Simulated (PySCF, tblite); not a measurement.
# C2H9AsO2Si2: geometry, infrared bands and NMR shifts

Wanted: the infrared bands and NMR shifts of C2H9AsO2Si2 (`C[As]([SiH3])[SiH2]OC=O`), by calculation.

The runs use tblite 0.8.0 and PySCF 2.14.0, with density-fitted response routines of our own; the level of theory stands in each step. All values are computed, except where a source is named. Atoms count from 0, in the outputs and in this text.

## Step 1: The molecule as given

16 atoms, charge 0, multiplicity 1; geometry from: force field or distance geometry start.

Bonds of the start (Å): C0–As1 1.97, As1–Si2 2.31, As1–Si3 2.33, Si3–O4 1.74, O4–C5 1.40, C5–O6 1.26, C0–H7 1.10, C0–H8 1.11, C0–H9 1.12, Si2–H10 1.46, Si2–H11 1.48, Si2–H12 1.48, Si3–H13 1.48, Si3–H14 1.48, C5–H15 1.08.

## Step 2: Relaxing the molecule with GFN2-xTB

The job: settings as JSON, then the geometry in Å.

```
{"job": {"kind": "relax", "xc": "GFN2-xTB", "basis": "xTB"}, "charge": 0, "multiplicity": 1}
C     -1.774800    -1.641600    -0.324500
As    -0.368200    -0.493600    -1.092400
Si    -1.409600     1.471500    -0.455100
Si     0.910800    -0.543300     0.851800
O      2.072500     0.750100     0.841200
C      3.063000     0.868300    -0.141900
O      3.189800     0.020200    -1.064100
H     -1.414200    -2.680800    -0.263100
H     -2.670200    -1.602100    -0.981100
H     -2.070800    -1.297800     0.697700
H     -0.472000     2.589300    -0.580000
H     -2.576300     1.707000    -1.337200
H     -1.884500     1.376400     0.944600
H      1.618600    -1.839800     0.947800
H      0.032000    -0.383800     2.032500
H      3.746300     1.709000    -0.087600
```

Command:

```bash
$ OMP_NUM_THREADS=1 python probes_run.py task.json out
```

This one command runs all jobs of the session in turn.

Output:

```text
step      E/eV     max force
  0    -622.30579    4.559
  1    -622.51999    4.858
  2    -622.66664    1.019
  3    -622.70409    0.753
  4    -622.79227    0.824
  5    -622.82662    0.780
  6    -622.86916    0.460
  7    -622.88279    0.331
  8    -622.90514    0.487
  9    -622.91895    0.415
 10    -622.92690    0.227
 11    -622.93056    0.188
 12    -622.93333    0.162
 13    -622.93603    0.194
 14    -622.93916    0.184
 15    -622.94205    0.135
 16    -622.94454    0.153
 17    -622.94681    0.159
 18    -622.94929    0.130
 19    -622.95249    0.170
 20    -622.95713    0.207
 21    -622.96340    0.270
 22    -622.96988    0.287
 23    -622.97461    0.187
 24    -622.97687    0.109
 25    -622.97798    0.075
 26    -622.97913    0.122
 27    -622.98045    0.123
 28    -622.98193    0.092
 29    -622.98352    0.101
 30    -622.98535    0.102
 31    -622.98723    0.144
 32    -622.98880    0.114
 33    -622.98991    0.139
 34    -622.99095    0.095
 35    -622.99223    0.098
 36    -622.99367    0.095
 37    -622.99507    0.089
 38    -622.99629    0.094
 39    -622.99751    0.083
 40    -622.99894    0.096
 41    -623.00046    0.083
 42    -623.00201    0.088
 43    -623.00358    0.129
 44    -623.00488    0.246
 45    -623.00763    0.136
 46    -623.01121    0.399
 47    -623.01490    0.366
 48    -623.01845    0.447
 49    -623.02262    0.191
 50    -623.02563    0.441
 51    -623.02931    0.230
 52    -623.03314    0.258
 53    -623.03890    0.278
 54    -623.04439    0.328
 55    -623.04972    0.163
 56    -623.04897    0.923
 57    -623.05534    0.198
 58    -623.05830    0.142
 59    -623.06349    0.279
 60    -623.07086    0.567
 61    -623.07815    0.314
 62    -623.08614    0.439
 63    -623.09048    0.216
 64    -623.09329    0.311
 65    -623.09579    0.186
 66    -623.09780    0.101
 67    -623.09848    0.075
 68    -623.09968    0.081
 69    -623.10056    0.078
 70    -623.10168    0.099
 71    -623.10268    0.103
 72    -623.10354    0.078
 73    -623.10416    0.056
 74    -623.10457    0.042
 75    -623.10483    0.040
 76    -623.10502    0.031
 77    -623.10517    0.072
 78    -623.10532    0.036
 79    -623.10546    0.023
 80    -623.10557    0.028
 81    -623.10564    0.029
 82    -623.10574    0.025
 83    -623.10582    0.022
 84    -623.10590    0.021
 85    -623.10594    0.013
 86    -623.10598    0.014
 87    -623.10601    0.014
 88    -623.10605    0.016
 89    -623.10612    0.023
 90    -623.10625    0.028
 91    -623.10638    0.026
 92    -623.10648    0.023
 93    -623.10653    0.023
 94    -623.10658    0.020
 95    -623.10664    0.022
 96    -623.10671    0.021
 97    -623.10677    0.019
 98    -623.10682    0.019
 99    -623.10688    0.016
100    -623.10694    0.018
101    -623.10697    0.011
102    -623.10698    0.010
103    -623.10699    0.010
```

Relaxation path: (not every step is listed)

```tsv
step	energy from step 0 (eV)	largest force (eV/Å)
0	0.0000	4.5591
1	-0.2142	4.8580
2	-0.3609	1.0187
3	-0.3983	0.7528
4	-0.4865	0.8239
5	-0.5208	0.7802
6	-0.5634	0.4600
7	-0.5770	0.3314
8	-0.5993	0.4867
17	-0.6410	0.1587
26	-0.6733	0.1219
35	-0.6864	0.0984
44	-0.6991	0.2463
53	-0.7331	0.2776
62	-0.7803	0.4389
71	-0.7969	0.1033
80	-0.7998	0.0283
89	-0.8003	0.0234
98	-0.8010	0.0189
99	-0.8011	0.0162
100	-0.8012	0.0178
101	-0.8012	0.0108
102	-0.8012	0.0100
103	-0.8012	0.0096
```

Close pairs (by a distance rule), those that changed most:

```tsv
bond	before (Å)	after (Å)	change (Å)
O4–C5	1.401	1.291	-0.109
C5–O6	1.259	1.201	-0.058
Si3–O4	1.739	1.693	-0.045
C0–H9	1.118	1.089	-0.029
As1–Si3	2.328	2.299	-0.029
C5–H15	1.085	1.107	+0.022
C0–H8	1.111	1.090	-0.021
As1–Si2	2.314	2.334	+0.020
```

The end geometry stands in the next job.

## Step 3: Vibrational analysis with GFN2-xTB

The job: settings as JSON, then the geometry in Å.

```
{"job": {"kind": "ir", "xc": "GFN2-xTB", "basis": "xTB"}, "charge": 0, "multiplicity": 1}
C     -1.759433    -1.696187    -0.317664
As    -0.242399    -0.581359    -0.962500
Si    -1.258937     1.486916    -0.593636
Si     0.984491    -0.718400     0.976918
O      2.388124     0.222811     0.869779
C      2.724016     0.933521    -0.154862
O      2.089200     1.077284    -1.164316
H     -1.441257    -2.732791    -0.204727
H     -2.574172    -1.679390    -1.041331
H     -2.148316    -1.354450     0.640882
H     -0.329818     2.611715    -0.699791
H     -2.335632     1.680799    -1.578297
H     -1.901737     1.569636     0.733741
H      1.602931    -2.030097     1.220965
H      0.492655    -0.209243     2.267619
H      3.702684     1.428179    -0.004191
```

Output:

```text
mode    cm-1     km/mol
  1      53.0      0.76
  2      56.8      0.26
  3      77.6      0.48
  4     101.9      1.54
  5     126.7      1.26
  6     149.7      0.42
  7     170.6      8.66
  8     172.8      0.54
  9     224.0     18.06
 10     227.6      8.91
 11     350.9      1.74
 12     381.3      9.01
 13     410.9     41.43
 14     460.1     18.69
 15     476.6     22.07
 16     551.6     29.89
 17     622.5     82.62
 18     638.7     33.99
 19     687.3    121.28
 20     746.2    541.36
 21     782.1    576.36
 22     788.2     40.10
 23     803.0    184.53
 24     806.2    148.61
 25     812.1     45.11
 26     814.8    147.79
 27     946.3      5.15
 28    1246.3    272.87
 29    1325.3      1.60
 30    1369.8     12.06
 31    1471.1      0.32
 32    1476.8      5.07
 33    1747.1    385.37
 34    2131.4    170.54
 35    2160.9    472.06
 36    2181.3    463.88
 37    2187.6     94.24
 38    2259.5    274.04
 39    2787.2    139.06
 40    2976.3     40.03
 41    2979.6     33.95
 42    2991.1     20.22
```

Which atoms move in the most intense modes:

```tsv
cm⁻¹	km/mol	atoms
746	541.4	O4 21 %, C5 15 %, O6 14 %, H13 11 %
782	576.4	H10 22 %, H12 19 %, H11 17 %
803	184.5	H12 28 %, H13 15 %, H14 15 %, H11 14 %
1246	272.9	O4 49 %, C5 39 %
1747	385.4	C5 61 %, O6 37 %
2161	472.1	H14 67 %, H13 19 %
2181	463.9	H11 76 %, H14 12 %
2260	274.0	H10 97 %
```

## Step 4: NMR shieldings: PBE0/pcSseg-1

Settings changed since step 3:

```diff
@@ -1,2 +1,2 @@
-{"job": {"kind": "ir", "xc": "GFN2-xTB", "basis": "xTB"}, "charge": 0, "multiplicity": 1}
+{"job": {"kind": "nmr", "xc": "PBE0", "basis": "pcSseg-1"}, "charge": 0, "multiplicity": 1}
 C     -1.759433    -1.696187    -0.317664
```

With the program's defaults for keys left out, this is: GIAO PBE0/pcSseg-1 NMR shielding, non-relativistic, gas phase.

Output:

```text
coarse grid: 63128 points
cycle   1  E = -3045.7626761814  dE = -1.381e-02  |g| = 1.132e+00  |ddm| = 3.737e+00
cycle   2  E = -3045.4592150654  dE =  3.035e-01  |g| = 1.634e+00  |ddm| = 1.582e+00
cycle   3  E = -3045.9063616294  dE = -4.471e-01  |g| = 3.886e-01  |ddm| = 1.213e+00
cycle   4  E = -3045.9295650003  dE = -2.320e-02  |g| = 1.419e-01  |ddm| = 2.858e-01
cycle   5  E = -3045.9329327624  dE = -3.368e-03  |g| = 3.032e-02  |ddm| = 9.936e-02
cycle   6  E = -3045.9330659929  dE = -1.332e-04  |g| = 6.584e-03  |ddm| = 2.153e-02
cycle   7  E = -3045.9330737026  dE = -7.710e-06  |g| = 2.399e-03  |ddm| = 7.861e-03
final grid: 130112 points
cycle   8  E = -3045.9331139952  dE =  1.986e-06  |g| = 3.737e-03  |ddm| = 6.098e-03
cycle   9  E = -3045.9331080086  dE =  5.987e-06  |g| = 6.342e-03  |ddm| = 8.789e-03
cycle  10  E = -3045.9331175411  dE = -9.532e-06  |g| = 9.003e-04  |ddm| = 5.225e-03
cycle  11  E = -3045.9331177014  dE = -1.603e-07  |g| = 8.652e-05  |ddm| = 6.023e-04
cycle  12  E = -3045.9331177025  dE = -1.130e-09  |g| = 1.474e-05  |ddm| = 7.316e-05
cycle  13  E = -3045.9331177026  dE = -4.684e-11  |g| = 4.719e-06  |ddm| = 1.095e-05
converged SCF energy = -3045.9331177026

GIAO shielding tensors (ppm)
atom      isotropic    diamagn.    paramagn.     s11        s22        s33       span
  0 C      186.497     249.033     -62.536    178.350    183.764    197.376     19.026
  1 As    1866.049    2880.654   -1014.605   1673.780   1740.646   2183.721    509.941
  2 Si     417.401     880.805    -463.404    371.334    402.908    477.960    106.626
  3 Si     350.070     881.165    -531.096    304.106    342.368    403.735     99.629
  4 O      139.375     400.993    -261.618      7.052    174.222    236.850    229.798
  5 C       20.506     245.185    -224.679    -75.968     58.235     79.251    155.218
  6 O     -116.022     406.231    -522.253   -403.931   -198.151    254.015    657.946
  7 H       31.055      29.856       1.200     24.925     27.761     40.480     15.555
  8 H       30.884      29.505       1.379     25.121     27.555     39.976     14.855
  9 H       30.914      30.906       0.008     24.620     28.892     39.229     14.609
 10 H       27.530      29.749      -2.219     23.087     26.124     33.380     10.293
 11 H       27.465      29.329      -1.864     23.507     24.929     33.959     10.452
 12 H       27.562      29.869      -2.307     23.782     25.351     33.552      9.769
 13 H       26.200      29.760      -3.560     21.916     24.688     31.994     10.079
 14 H       26.168      30.336      -4.169     22.419     24.743     31.341      8.921
 15 H       23.639      24.624      -0.985     18.674     22.932     29.310     10.637
```

Run time: 86 s. Hardware: 1 thread of Arm Neoverse N1, shared host; peak memory 0.89 GiB.

Shifts follow as δ = σ(reference) − σ, with reference shieldings (ppm) from runs at the same level and on the same kind of geometry: ¹H TMS 31.72, ¹³C TMS 186.9, ²⁹Si TMS 349.2, ¹⁷O H2O 336.1, ⁷⁵As AsH3 1989. The references are single molecules in the gas phase, so shifts against H2O, NH3, PH3, H3PO4 or CFCl3 are not on the usual liquid scales and can be off by tens of ppm. Shifts against hydride references such as AlH4− lie on their own scale. Atoms listed in one row are averaged.

```tsv
atoms	environment	σ (ppm)	δ (ppm)
C5	carbonyl carbon	20.5	166.4
C0	methyl carbon bonded to As	186.5	0.4
H15	hydrogen on a carbonyl carbon	23.64	8.08
H13, H14	hydrogen on a silicon bonded to As, O	26.18	5.53
H10, H11, H12	hydrogen on a silicon bonded to As	27.52	4.20
H7, H8, H9	hydrogen on a methyl carbon bonded to As	30.95	0.77
As1	arsenic bonded to C, 2 Si	1866	123
Si3	silicon bonded to As, O, 2 H	350.1	-0.9
Si2	silicon bonded to As, 3 H	417.4	-68.2
O6	carbonyl oxygen	-116.0	452.1
O4	oxygen bonded to C, Si	139.4	196.7
```

Charges from the same density, by scheme (e):

```tsv
atoms	Mulliken	IAO	Hirshfeld	ESP fit
C0	-0.44	-0.62	-0.17	-0.38
As1	-0.44	0.06	0.05	-0.17
Si2	0.42	0.38	0.23	0.47
Si3	0.76	0.74	0.33	0.70
O4	-0.55	-0.55	-0.18	-0.52
C5	0.45	0.41	0.18	0.68
O6	-0.42	-0.46	-0.24	-0.55
```

Mayer bond orders: C0–As1 0.99, As1–Si2 0.88, As1–Si3 0.96, Si3–O4 0.77, O4–C5 1.16, C5–O6 1.92.

The fields below are evaluated on a grid from the run's orbitals.

Frontier orbitals at PBE0/pcSseg-1, with the share of their density that lies nearest to each atom:

```tsv
orbital	energy (eV)	lies on
HOMO	-7.02	As1 61 %; Si2, Si3 about 6 % each
LUMO	-0.61	Si3 24 %; H13, H14 about 13 % each; As1 13 %
```

ELF in a plane through or near 5 of the atoms.

Values, 10 rows by 14 columns:
```
0.00 0.00 0.00 0.00 0.00 0.00 0.00 0.00 0.00 0.00 0.00 0.00 0.00 0.00
0.00 0.00 0.00 0.00 0.00 0.19 0.55 0.02 0.00 0.00 0.00 0.00 0.00 0.00
0.00 0.00 0.00 0.00 0.02 0.99 1.00 0.54 0.00 0.06 0.01 0.00 0.00 0.00
0.00 0.00 0.00 0.16 0.39 0.30 0.44 0.25 0.03 0.42 0.11 0.01 0.00 0.00
0.00 0.00 0.04 0.10 0.26 0.85 0.24 0.82 0.27 0.94 0.50 0.04 0.00 0.00
0.00 0.01 0.97 0.83 0.58 0.12 0.29 0.55 0.36 0.17 0.10 0.03 0.00 0.00
0.00 0.00 0.12 0.17 0.22 0.05 0.22 0.12 0.10 0.17 0.00 0.00 0.00 0.00
0.00 0.00 0.00 0.00 0.00 0.31 1.00 0.60 0.37 0.98 0.30 0.00 0.00 0.00
0.00 0.00 0.00 0.00 0.00 0.31 0.99 0.46 0.41 0.93 0.08 0.00 0.00 0.00
0.00 0.00 0.00 0.00 0.00 0.00 0.00 0.00 0.00 0.00 0.00 0.00 0.00 0.00
```
The map spans 13.1 Å across and 10.6 Å up, centred on the molecule. Atoms in the plane (x, y in Å): Si2 (0.7, -1.9), Si3 (-0.8, 1.3), O4 (-2.4, 0.8), H10 (-0.5, -2.7), H13 (-1.0, 2.7).

On the surface of density 0.002 e/bohr³ the electrostatic potential runs from -1.49 V near O6 to 1.36 V near H13.

## Step 5: Results

| quantity | value |
| --- | --- |
| strongest single infrared mode (GFN2-xTB) | 782 cm⁻¹, 576 km/mol |
| zero-point energy (GFN2-xTB) | 62.5 kcal/mol |
| ¹³C shifts against TMS (PBE0/pcSseg-1) | 166.4, 0.4 ppm |
| ¹H shifts against TMS (PBE0/pcSseg-1, means over atoms taken as alike) | 8.08, 5.53, 4.20, 0.77 ppm |
| ⁷⁵As shifts against AsH3 (PBE0/pcSseg-1) | 123 ppm |
| ²⁹Si shifts against TMS (PBE0/pcSseg-1) | -0.9, -68.2 ppm |
| ¹⁷O shifts against H2O (PBE0/pcSseg-1) | 452.1, 196.7 ppm |
| surface potential, least and greatest | -1.49 V and 1.36 V |

What this shows: Over 103 steps the energy fell by 0.801 eV; of the close pairs, O4–C5 changed most, 1.401 to 1.291 Å. No mode is imaginary among the 42: a minimum at this level. The strongest single mode, at 782 cm⁻¹, has its largest shares on H10, H12 and H11 (the list is cut at 3 atoms). Unscaled tight-binding wavenumbers are off by several per cent, some by more. Its intensities can rank the bands wrongly. At PBE0/pcSseg-1: The largest span, 658 ppm, is at O6, where the paramagnetic term is -522 ppm. By nearest atom (PBE0/pcSseg-1), the HOMO sits on As1 61 %; Si2, Si3 about 6 % each and the LUMO on Si3 24 %; H13, H14 about 13 % each. Spin-orbit coupling is left out, which matters for shieldings and couplings at and beside the heavy atoms.
